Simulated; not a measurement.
# Cr3Cl: which structure is lowest, part 2 of 4

Aim: relax 2 candidate structures of Cr3Cl by the same steps and rank them by energy.

DFT PBE, scalar-relativistic, plane waves, PAW. Earlier steps stand in the parts before.

## (4) Probe: one point at the start (candidate B)

File input.yaml:

```yaml
crystal:
  lattice:
    - [-1.9004236704, 1.9004236704, 4.2451022249]
    - [1.9004236704, -1.9004236704, 4.2451022249]
    - [1.9004236704, 1.9004236704, -4.2451022249]
  atoms:
    - { symbol: Cr, position: [0.5, 0.5, 0.0], spin: 3.0 }
    - { symbol: Cr, position: [0.25, 0.75, 0.5], spin: 3.0 }
    - { symbol: Cr, position: [0.75, 0.25, 0.5], spin: 3.0 }
    - { symbol: Cl, position: [0.0, 0.0, 0.0] }
basis:
  ecutwfc: 420
kpoints:
  mp_grid: { grid: [6, 6, 6] }
hamiltonian:
  xc: pbe
scf:
  occupations: { method: gaussian, width: 0.1 }
  lower_state_search: "off"
output:
  forces: true
  stress: true
  eigenvalues: true
  populations: true
magnetization:
  spin_polarized: true
```

Command:

```
dft run input.yaml --threads 1 --pin off --max-ram 2560MiB --backend cpu --events-out ev --progress --plain --runs-dir out
```

Standard output:

```text
Warning: RAYON_NUM_THREADS=1 ignored (pool sized by the plan → 1); use --threads N
Engine: dft, aarch64-unknown-linux-gnu
Pseudopotentials: kind: paw
Pseudopotential: Cr, paw, valence charge 14, recommended cutoff 420 eV (normal), Cr.paw
Pseudopotential: Cl, paw, valence charge 7, recommended cutoff 420 eV (normal), Cl.paw
Functional definition: PBE
  parameter kappa = 0.804
  parameter beta = 0.06672455060314922
  exchange = pbe_x(kappa = kappa, mu = beta*pi^2/3)
  correlation = pbe_c(beta = beta)
Crystal: 4 atoms, lattice volume = 61.327 Å³
Basis set: ecut = 420 eV, 1203 PW (Γ), exchange–correlation on 72×72×72 points (8 copies of the dense FFT grid, shifted against one another)
Bands: 35, of which v1, the nominal top of the filled ones, is band 25 counted from 1 (24 counted from 0)
Symmetry: 16 space group operations
Space group: I4/mmm (ITA 139), of the structure as read, at distance tolerance 3.9e-5 Å
Magnetic group: BNS 139.531 (UNI 1191), of the structure as read, at distance tolerance 3.9e-5 Å
k-points: 30 of 216
Non-local potential: Cr, projectors of the file, l = 0: 3, l = 1: 2, l = 2: 3, l = 3: 1
Non-local potential: Cl, projectors of the file, l = 0: 2, l = 1: 2, l = 2: 2
PAW form: soft (Blöchl's): semilocal exchange-correlation on the pseudo side does not see the compensation charge
PAW one-centre angular grid: Cr, 590 points (default); XC on 64 Gauss nodes
PAW one-centre angular grid: Cl, 110 points (default); XC on 64 Gauss nodes
Initial density: superposition of atomic densities (chi_scale 0.1, normalization cell, long waves kept (reshape's long-wave potential 0.01 eV rms))
Starting moments: Σ|m| = 9 μB on 3 of 4 sites
Initial wavefunctions: pseudopotential atomic-orbital guess
Functional: x = pbe(κ = 0.804, μ = 0.2195149727645171), c = pbe(β = 0.06672455060314922)
SCF iter   1: F=—  HF=-11211.684023 eV  |F-HF|=—  |Δ(HF+E_count)|=         —  Δρ=7.99e-2 (↑7.99e-2 ↓6.22e-2)  dr2=2.50e1  dr2_m=3.10e-1  M=7.748 μB ∫|m|=7.830 μB  β_m=0.30  ethr=3.10e-3  ⟨swp⟩=4.4  Hψ=6596  notcnv=0
preconditioner: auto → Kerker (q_TF=auto, 2.628 Å⁻¹)  [metal: Δε(μ)=0.004 eV  Ē_g=5.924 eV  σ=0.100 eV  W_gap=0.02  n_scr=14 (ndim 8)  ℏωp=23.7 eV  f_vac=0.000  D(μ)=7.14/eV (n_scr^D=102)]
spin=Collinear: Kerker preconditioning applied to the charge; magnetization (m = ρ↑ − ρ↓) channel mixes plain (no charge-response kernel on spin).
SCF iter   2: F=—  HF=-11210.368740 eV  |F-HF|=—  |Δ(HF+E_count)|=    1.32e0  Δρ=1.11e-1 (↑1.11e-1 ↓7.37e-2)  dr2=2.56e1  dr2_m=7.13e-1  M=7.084 μB ∫|m|=7.130 μB  β_m=0.30  ethr=3.10e-3  ⟨swp⟩=2.2  Hψ=4298  notcnv=0  defer=64
SCF iter   3: F=—  HF=-11209.631322 eV  |F-HF|=—  |Δ(HF+E_count)|=   7.37e-1  Δρ=1.04e-1 (↑1.04e-1 ↓4.74e-2)  dr2=2.33e1  dr2_m=7.10e-1  M=7.655 μB ∫|m|=7.666 μB  β_m=0.30  ethr=3.10e-3  ⟨swp⟩=2.5  Hψ=4111  notcnv=0  defer=71
Mixer restart at iter 3: flushing history
spin-set hold released at iteration 3 (the charge has settled, or the pull on large starting moments outlasts its swing): the magnetisation degrees of freedom join the quasi-Newton model from the next iteration; the mixer history was flushed
SCF iter   4: F=—  HF=-11210.855082 eV  |F-HF|=—  |Δ(HF+E_count)|=    1.22e0  Δρ=1.60e-1 (↑1.60e-1 ↓1.21e-1)  dr2=6.02e1  dr2_m=1.21e0  M=6.211 μB ∫|m|=6.261 μB  β_m=0.17  ethr=3.10e-3  ⟨swp⟩=2.8  Hψ=4422  notcnv=0  defer=73  recentre
SCF iter   5: F=—  HF=-11208.636064 eV  |F-HF|=—  |Δ(HF+E_count)|=    2.22e0  Δρ=4.34e-2 (↑4.34e-2 ↓2.82e-2)  dr2=5.89e0  dr2_m=1.26e-1  M=7.678 μB ∫|m|=7.697 μB  β_m=0.21  ethr=3.10e-3  ⟨swp⟩=2.4  Hψ=4073  notcnv=0  defer=86
SCF iter   6: F=—  HF=-11208.074916 eV  |F-HF|=—  |Δ(HF+E_count)|=   5.61e-1  Δρ=2.00e-2 (↑2.00e-2 ↓1.80e-2)  dr2=1.13e0  dr2_m=5.33e-2  M=7.380 μB ∫|m|=7.413 μB  β_m=0.24  ethr=3.10e-3  ⟨swp⟩=2.0  Hψ=3182  notcnv=0  defer=71
SCF iter   7: F=—  HF=-11207.886917 eV  |F-HF|=—  |Δ(HF+E_count)|=   1.88e-1  Δρ=1.12e-2 (↑1.12e-2 ↓7.16e-3)  dr2=2.19e-1  dr2_m=1.76e-2  M=7.386 μB ∫|m|=7.424 μB  β_m=0.40  ethr=2.31e-3  ⟨swp⟩=2.1  Hψ=3232  notcnv=0  defer=62
SCF iter   8: F=—  HF=-11207.871053 eV  |F-HF|=—  |Δ(HF+E_count)|=   1.59e-2  Δρ=1.04e-2 (↑9.93e-3 ↓1.04e-2)  dr2=1.95e-1  dr2_m=2.46e-2  M=7.116 μB ∫|m|=7.160 μB  β_m=0.43  ethr=4.46e-4  ⟨swp⟩=2.0  Hψ=2762  notcnv=0  defer=65
SCF iter   9: F=—  HF=-11207.870976 eV  |F-HF|=—  |Δ(HF+E_count)|=   7.69e-5  Δρ=9.17e-3 (↑3.97e-3 ↓9.17e-3)  dr2=8.42e-2  dr2_m=1.39e-2  M=7.050 μB ∫|m|=7.095 μB  β_m=0.44  ethr=3.98e-4  ⟨swp⟩=2.0  Hψ=2488  notcnv=0  defer=65
SCF iter  10: F=—  HF=-11207.873071 eV  |F-HF|=—  |Δ(HF+E_count)|=   2.10e-3  Δρ=7.60e-3 (↑4.22e-3 ↓7.60e-3)  dr2=2.23e-2  dr2_m=1.78e-2  M=6.964 μB ∫|m|=7.008 μB  β_m=0.70  ethr=1.72e-4  ⟨swp⟩=1.0  Hψ=2127  notcnv=0  defer=65
SCF iter  11: F=—  HF=-11207.884186 eV  |F-HF|=—  |Δ(HF+E_count)|=   1.11e-2  Δρ=6.71e-3 (↑4.14e-3 ↓6.71e-3)  dr2=8.92e-3  dr2_m=1.61e-2  M=6.815 μB ∫|m|=6.860 μB  β_m=0.17  ethr=4.55e-5  ⟨swp⟩=1.8  Hψ=2145  notcnv=0  defer=65
SCF iter  12: F=—  HF=-11207.888837 eV  |F-HF|=—  |Δ(HF+E_count)|=   4.65e-3  Δρ=6.06e-3 (↑4.50e-3 ↓6.06e-3)  dr2=5.71e-3  dr2_m=1.50e-2  M=6.744 μB ∫|m|=6.789 μB  β_m=0.10  ethr=1.82e-5  ⟨swp⟩=1.5  Hψ=2175  notcnv=0  defer=65
SCF iter  13: F=—  HF=-11207.895713 eV  |F-HF|=—  |Δ(HF+E_count)|=   6.88e-3  Δρ=5.07e-3 (↑4.38e-3 ↓5.07e-3)  dr2=2.11e-3  dr2_m=1.14e-2  M=6.673 μB ∫|m|=6.718 μB  β_m=0.79  ethr=1.17e-5  ⟨swp⟩=1.8  Hψ=2788  notcnv=0  defer=65
SCF iter  14: F=—  HF=-11207.919205 eV  |F-HF|=—  |Δ(HF+E_count)|=   2.35e-2  Δρ=1.01e-2 (↑1.01e-2 ↓1.94e-3)  dr2=7.49e-2  dr2_m=1.81e-2  M=6.286 μB ∫|m|=6.379 μB  β_m=0.42  ethr=4.31e-6  ⟨swp⟩=2.4  Hψ=4145  notcnv=0  defer=65  recentre
SCF iter  15: F=—  HF=-11207.915231 eV  |F-HF|=—  |Δ(HF+E_count)|=   3.97e-3  Δρ=4.47e-3 (↑3.07e-3 ↓4.47e-3)  dr2=6.65e-3  dr2_m=6.75e-3  M=6.417 μB ∫|m|=6.482 μB  β_m=0.79  ethr=4.31e-6  ⟨swp⟩=2.0  Hψ=3738  notcnv=0  defer=69
SCF iter  16: F=—  HF=-11207.942351 eV  |F-HF|=—  |Δ(HF+E_count)|=   2.71e-2  Δρ=7.15e-3 (↑7.15e-3 ↓4.29e-3)  dr2=2.41e-2  dr2_m=1.44e-2  M=5.948 μB ∫|m|=6.204 μB  β_m=0.44  ethr=4.31e-6  ⟨swp⟩=2.9  Hψ=4222  notcnv=0  defer=71  recentre
SCF iter  17: F=—  HF=-11207.945252 eV  |F-HF|=—  |Δ(HF+E_count)|=   2.90e-3  Δρ=6.45e-3 (↑6.45e-3 ↓3.54e-3)  dr2=1.40e-2  dr2_m=1.26e-2  M=6.003 μB ∫|m|=6.236 μB  β_m=0.95  ethr=4.31e-6  ⟨swp⟩=2.0  Hψ=3786  notcnv=0  defer=75
SCF iter  18: F=—  HF=-11207.950924 eV  |F-HF|=—  |Δ(HF+E_count)|=   5.67e-3  Δρ=1.21e-2 (↑1.21e-2 ↓2.23e-3)  dr2=1.36e-1  dr2_m=2.22e-2  M=5.949 μB ∫|m|=6.232 μB  β_m=0.97  ethr=4.31e-6  ⟨swp⟩=2.0  Hψ=3115  notcnv=0  defer=75  recentre
SCF iter  19: F=—  HF=-11207.926790 eV  |F-HF|=—  |Δ(HF+E_count)|=   2.41e-2  Δρ=7.05e-3 (↑7.05e-3 ↓1.60e-3)  dr2=3.07e-2  dr2_m=9.96e-3  M=6.254 μB ∫|m|=6.378 μB  β_m=0.28  ethr=4.31e-6  ⟨swp⟩=2.4  Hψ=3923  notcnv=0  defer=75
SCF iter  20: F=—  HF=-11207.937035 eV  |F-HF|=—  |Δ(HF+E_count)|=   1.02e-2  Δρ=3.96e-3 (↑3.96e-3 ↓3.79e-3)  dr2=2.06e-3  dr2_m=7.65e-3  M=6.085 μB ∫|m|=6.297 μB  β_m=0.90  ethr=4.31e-6  ⟨swp⟩=2.1  Hψ=4019  notcnv=0  defer=75
SCF iter  21: F=—  HF=-11207.899842 eV  |F-HF|=—  |Δ(HF+E_count)|=   3.72e-2  Δρ=4.98e-3 (↑4.98e-3 ↓4.90e-3)  dr2=1.82e-3  dr2_m=1.32e-2  M=6.542 μB ∫|m|=6.599 μB  β_m=0.20  ethr=4.20e-6  ⟨swp⟩=2.8  Hψ=4273  notcnv=0  defer=76
SCF iter  22: F=—  HF=-11207.923333 eV  |F-HF|=—  |Δ(HF+E_count)|=   2.35e-2  Δρ=3.30e-3 (↑3.09e-3 ↓3.30e-3)  dr2=1.19e-3  dr2_m=5.23e-3  M=6.278 μB ∫|m|=6.394 μB  β_m=1.00  ethr=3.72e-6  ⟨swp⟩=2.2  Hψ=4160  notcnv=0  defer=73
SCF iter  23: F=—  HF=-11207.939393 eV  |F-HF|=—  |Δ(HF+E_count)|=   1.61e-2  Δρ=4.20e-3 (↑4.20e-3 ↓3.66e-3)  dr2=2.00e-3  dr2_m=8.29e-3  M=6.086 μB ∫|m|=6.301 μB  β_m=0.18  ethr=2.43e-6  ⟨swp⟩=2.4  Hψ=3864  notcnv=0  defer=73
SCF iter  24: F=—  HF=-11207.984609 eV  |F-HF|=—  |Δ(HF+E_count)|=   4.52e-2  Δρ=1.40e-2 (↑6.64e-3 ↓1.40e-2)  dr2=4.40e-2  dr2_m=5.80e-2  M=5.630 μB ∫|m|=6.172 μB  β_m=0.08  ethr=2.43e-6  ⟨swp⟩=2.8  Hψ=4133  notcnv=0  defer=73  recentre
SCF iter  25: F=—  HF=-11208.038752 eV  |F-HF|=—  |Δ(HF+E_count)|=   5.41e-2  Δρ=2.20e-2 (↑1.02e-2 ↓2.20e-2)  dr2=1.03e-1  dr2_m=1.42e-1  M=5.323 μB ∫|m|=6.517 μB  β_m=0.07  ethr=2.43e-6  ⟨swp⟩=2.2  Hψ=3920  notcnv=0  defer=77
SCF iter  26: F=—  HF=-11208.007236 eV  |F-HF|=—  |Δ(HF+E_count)|=   3.15e-2  Δρ=1.74e-2 (↑8.25e-3 ↓1.74e-2)  dr2=6.47e-2  dr2_m=9.04e-2  M=5.505 μB ∫|m|=6.286 μB  β_m=0.15  ethr=2.43e-6  ⟨swp⟩=2.0  Hψ=3412  notcnv=0  defer=77
SCF iter  27: F=—  HF=-11207.971486 eV  |F-HF|=—  |Δ(HF+E_count)|=   3.58e-2  Δρ=1.09e-2 (↑5.17e-3 ↓1.09e-2)  dr2=2.44e-2  dr2_m=3.54e-2  M=5.735 μB ∫|m|=6.179 μB  β_m=0.79  ethr=2.43e-6  ⟨swp⟩=2.1  Hψ=3534  notcnv=0  defer=78
SCF iter  28: F=—  HF=-11207.942797 eV  |F-HF|=—  |Δ(HF+E_count)|=   2.87e-2  Δρ=4.88e-3 (↑2.72e-3 ↓4.88e-3)  dr2=3.39e-3  dr2_m=7.91e-3  M=6.076 μB ∫|m|=6.300 μB  β_m=0.89  ethr=2.43e-6  ⟨swp⟩=2.4  Hψ=3903  notcnv=0  defer=77
SCF iter  29: F=—  HF=-11207.945214 eV  |F-HF|=—  |Δ(HF+E_count)|=   2.42e-3  Δρ=5.10e-3 (↑2.62e-3 ↓5.10e-3)  dr2=4.30e-3  dr2_m=8.21e-3  M=6.069 μB ∫|m|=6.311 μB  β_m=0.95  ethr=2.43e-6  ⟨swp⟩=1.4  Hψ=2456  notcnv=0  defer=75
SCF iter  30: F=—  HF=-11207.938528 eV  |F-HF|=—  |Δ(HF+E_count)|=   6.69e-3  Δρ=4.71e-3 (↑2.73e-3 ↓4.71e-3)  dr2=2.97e-3  dr2_m=7.57e-3  M=6.161 μB ∫|m|=6.364 μB  β_m=0.97  ethr=2.43e-6  ⟨swp⟩=2.0  Hψ=3076  notcnv=0  defer=75
SCF iter  31: F=—  HF=-11207.936853 eV  |F-HF|=—  |Δ(HF+E_count)|=   1.67e-3  Δρ=4.74e-3 (↑2.34e-3 ↓4.74e-3)  dr2=4.76e-3  dr2_m=6.85e-3  M=6.183 μB ∫|m|=6.375 μB  β_m=0.84  ethr=2.43e-6  ⟨swp⟩=1.6  Hψ=2128  notcnv=0  defer=75
SCF iter  32: F=—  HF=-11207.941598 eV  |F-HF|=—  |Δ(HF+E_count)|=   4.74e-3  Δρ=5.09e-3 (↑2.47e-3 ↓5.09e-3)  dr2=5.36e-3  dr2_m=7.85e-3  M=6.126 μB ∫|m|=6.346 μB  β_m=0.92  ethr=2.43e-6  ⟨swp⟩=2.0  Hψ=2869  notcnv=0  defer=75
SCF iter  33: F=—  HF=-11207.936735 eV  |F-HF|=—  |Δ(HF+E_count)|=   4.86e-3  Δρ=4.78e-3 (↑2.31e-3 ↓4.78e-3)  dr2=4.83e-3  dr2_m=6.88e-3  M=6.186 μB ∫|m|=6.377 μB  β_m=0.20  ethr=2.43e-6  ⟨swp⟩=2.0  Hψ=2908  notcnv=0  defer=75
SCF iter  34: F=—  HF=-11207.932884 eV  |F-HF|=—  |Δ(HF+E_count)|=   3.85e-3  Δρ=4.44e-3 (↑2.00e-3 ↓4.44e-3)  dr2=4.43e-3  dr2_m=5.72e-3  M=6.231 μB ∫|m|=6.405 μB  ethr=2.04e-6  ⟨swp⟩=5.5  Hψ=9728  notcnv=0
Mixer restart at iter 34: flushing history
iteration 34: the SCF's residuals had fallen too slowly under its mixing. It goes on by minimising its free energy, and can end on another state than longer mixing would; under `scf.algorithm: density_mixing` no SCF does so, but by `scf.convergence.dm_fallback`
SCF iter  35: F=—  HF=-11209.677524 eV  |F-HF|=—  |Δ(HF+E_count)|=    1.74e0  Δρ=6.81e-2 (↑5.94e-2 ↓6.81e-2)  dr2=1.19e1  dr2_m=4.18e-1  M=3.196 μB ∫|m|=9.541 μB  ethr=2.04e-6  ⟨swp⟩=4.4  Hψ=15979  notcnv=0
SCF iter  36: F=—  HF=-11209.170625 eV  |F-HF|=—  |Δ(HF+E_count)|=   5.07e-1  Δρ=6.94e-3 (↑6.94e-3 ↓6.58e-3)  dr2=1.64e-1  dr2_m=3.31e-3  M=3.722 μB ∫|m|=10.681 μB  ethr=2.04e-6  ⟨swp⟩=5.4  Hψ=11992  notcnv=0
SCF iter  37: F=—  HF=-11209.160315 eV  |F-HF|=—  |Δ(HF+E_count)|=   1.03e-2  Δρ=1.60e-3 (↑1.60e-3 ↓1.50e-3)  dr2=7.40e-4  dr2_m=1.17e-3  M=3.847 μB ∫|m|=10.797 μB  ethr=2.04e-6  ⟨swp⟩=4.2  Hψ=10864  notcnv=0
SCF iter  38: F=—  HF=-11209.161197 eV  |F-HF|=—  |Δ(HF+E_count)|=   8.82e-4  Δρ=5.49e-4 (↑4.43e-4 ↓5.49e-4)  dr2=6.87e-4  dr2_m=3.21e-5  M=3.900 μB ∫|m|=10.890 μB  ethr=1.51e-6  ⟨swp⟩=3.9  Hψ=10017  notcnv=0
SCF iter  39: F=—  HF=-11209.161161 eV  |F-HF|=—  |Δ(HF+E_count)|=   3.58e-5  Δρ=7.54e-5 (↑7.54e-5 ↓3.67e-5)  dr2=1.63e-6  dr2_m=1.54e-6  M=3.908 μB ∫|m|=10.894 μB  ethr=1.40e-6  ⟨swp⟩=2.9  Hψ=5587  notcnv=0
SCF iter  40: F=—  HF=-11209.161162 eV  |F-HF|=—  |Δ(HF+E_count)|=   9.87e-7  Δρ=1.25e-5 (↑1.25e-5 ↓8.38e-6)  dr2=1.46e-7  dr2_m=9.71e-9  M=3.909 μB ∫|m|=10.896 μB  ethr=3.33e-9  ⟨swp⟩=2.1  Hψ=6471  notcnv=0
SCF iter  41: F=-11209.161162 eV  HF=-11209.161162 eV  |F-HF|=5.14e-9  |Δ(HF+E_count)|=   2.57e-8  Δρ=2.99e-6 (↑2.99e-6 ↓9.13e-7)  dr2=5.11e-9  dr2_m=1.22e-9  M=3.910 μB ∫|m|=10.897 μB  ethr=2.04e-10  ⟨swp⟩=2.2  Hψ=6120  notcnv=0
SCF iter  42: F=-11209.161162 eV  HF=-11209.161162 eV  |F-HF|=5.14e-9  |Δ(HF+E_count)|=  1.82e-12  Δρ=2.99e-6 (↑2.99e-6 ↓9.14e-7)  dr2=5.12e-9  dr2_m=1.22e-9  M=3.910 μB ∫|m|=10.897 μB  ethr=1.04e-11  ⟨swp⟩=1.1  Hψ=6032  notcnv=0
SCF 1 converged in 42 iterations: F = -11209.161162 eV  dr2 = 5.12e-9
SCF converged after 42 iterations
Magnetization: 3.9097 μB (26.4549 up, 22.5451 down)
Absolute magnetization: 10.8952 μB (∫|ρ↑−ρ↓|, with the PAW one-centre terms)
Spin contamination: 3.1630 ħ² per cell (⟨S²⟩ above its minimum at these occupations)
Per-site moments (μB) at R_I (Å): [(-3.182923803192183, 1.1086370331854964), (3.336582769284094, 1.1086370331854964), (3.336582769284094, 1.1086370331854964), (0.03964501424744593, 1.1086370331854964)]
Free energy (F): -11209.161162 eV
Harris-Foulkes:  -11209.161162 eV  (|F-HF|=5.14e-9)
Internal energy: -11209.142309 eV  (E = F + TS)
E sigma→0 (E₀):  -11209.151736 eV
Entropy (-TS):   -0.018853 eV (-4.713 meV/atom)
Fermi energy:    13.833453 eV
--- Per-component energies (eV) ---
  E_band       = -616.721619
  E_kinetic    = 1189.901226
  E_local      = -4753.163511  (includes V_loc(G=0)·N_el)
  E_nonlocal   = 284.255488
  E_hartree    = 2024.670313
  E_xc         = -521.781418
  E_vxc        = -650.543143  (∫ρ·V_xc dr)
  E_paw        = -4258.554827  (= ΣΔE_a)
  E_vpaw       = -736.507686  (= ΣTr[D̂ρ^β])
  E_aug_tail   = 0.001179  (compensation charges beyond the density's cutoff)
  E_ewald      = -5174.470759
  E_smearing   = -0.018853  (= −TS)
  E_closure    = -0.000000  (closes the sum)
  Σ components = -11209.161162   (vs F -11209.161162, Δ=0.00e0)
--- Forces (eV/Å), atoms counted from 1 ---
  atom   1  Cr     0.00000000    -0.00000000     0.00000000
  atom   2  Cr     0.00000000     0.00000000     0.00000000
  atom   3  Cr    -0.00000000    -0.00000000    -0.00000000
  atom   4  Cl    -0.00000000    -0.00000000    -0.00000000
  max |Σ_I F_I| component: 1.39e-17 eV/Å
--- Stress (GPa, compression-positive) ---
        7.403789      -0.000000       0.000000
       -0.000000       7.403789       0.000000
        0.000000      -0.000000      -2.709187
  P = ⅓ Tr σ = 4.0328 GPa (40.328 kbar)
--- Band table (eV; the first three rows and the last of 60) ---
  k-point 0 ↑: bands = ["-58.7655", "-58.6996", "-55.6539", "-30.2587", "-30.2587", "-30.1444", "-30.0804", "-30.0055", "-30.0055", "-27.2194", "-26.9951", "-26.9951", "-4.4676", "6.8531", "7.4805", "7.4805", "8.5573", "10.7845", "10.8831", "11.4912", "12.7500", "12.7500", "13.2024", "13.2024", "13.2047", "13.2992", "14.0968", "14.4535", "14.4535", "14.8792", "15.2495", "15.5922", "18.6072", "19.3394", "19.4167"]
  k-point 1 ↑: bands = ["-58.7571", "-58.7077", "-55.6538", "-30.2680", "-30.1900", "-30.1356", "-30.0885", "-30.0784", "-29.9994", "-27.2197", "-26.9972", "-26.9961", "-4.3496", "6.6077", "6.8591", "7.2101", "9.4248", "11.0580", "11.1431", "12.0318", "12.5669", "12.6544", "12.7113", "12.9644", "13.1674", "13.4156", "13.7583", "14.4346", "14.9424", "15.2795", "15.4613", "16.2841", "16.6104", "19.0622", "19.7337"]
  k-point 2 ↑: bands = ["-58.7404", "-58.7239", "-55.6536", "-30.2865", "-30.2225", "-30.1178", "-30.1045", "-30.0510", "-29.9870", "-27.2205", "-27.0010", "-26.9983", "-4.1549", "6.0340", "6.7813", "6.9002", "10.6712", "11.1109", "11.1618", "11.6462", "12.4206", "12.4690", "12.7463", "13.1406", "13.2779", "13.3357", "13.5350", "14.8026", "15.4436", "15.5290", "15.7967", "15.8918", "16.6089", "18.6057", "18.8664"]
  k-point 29 ↓: bands = ["-58.9304", "-55.3579", "-55.2881", "-30.3322", "-30.3322", "-30.2622", "-26.9466", "-26.9466", "-26.6867", "-26.6776", "-26.6776", "-26.6150", "-4.3248", "5.9622", "7.8179", "7.8179", "10.9233", "10.9246", "11.7350", "11.7350", "12.2051", "12.5815", "12.5961", "13.7201", "14.8184", "15.5949", "15.5949", "15.8600", "16.4338", "16.5038", "16.5038", "17.3384", "18.0846", "20.3687", "20.3687"]
--- Löwdin populations: 4 sites ---
  site symbol       q [e]    m [muB]
     0     Cr     13.7328    -3.6369
     1     Cr     13.8443     3.7628
     2     Cr     13.8443     3.7628
     3     Cl      7.1625     0.0472
  spilling = 0.008494 (of n_electrons = 49.000000)
```

Run time: 1.8 min. Hardware: 1 thread of Arm Neoverse V2, shared host; peak memory 0.58 GiB.

By site:

```csv
atom,moment in the atom's sphere (μB),Löwdin electrons
Cr1,-3.18,13.73
Cr2,3.34,13.84
Cr3,3.34,13.84
Cl4,0.04,7.16
```

The Löwdin counts miss 0.42 of the 49 electrons, which the atomic orbitals do not span, so they are no charges.

From the probe: pressure 4.0 GPa, largest force 0.00 eV/Å, gap on this mesh none (metal). With stress or forces this large, a rough relaxation on a coarse mesh goes ahead of the careful one.

(Continued in part 3 of 4.)
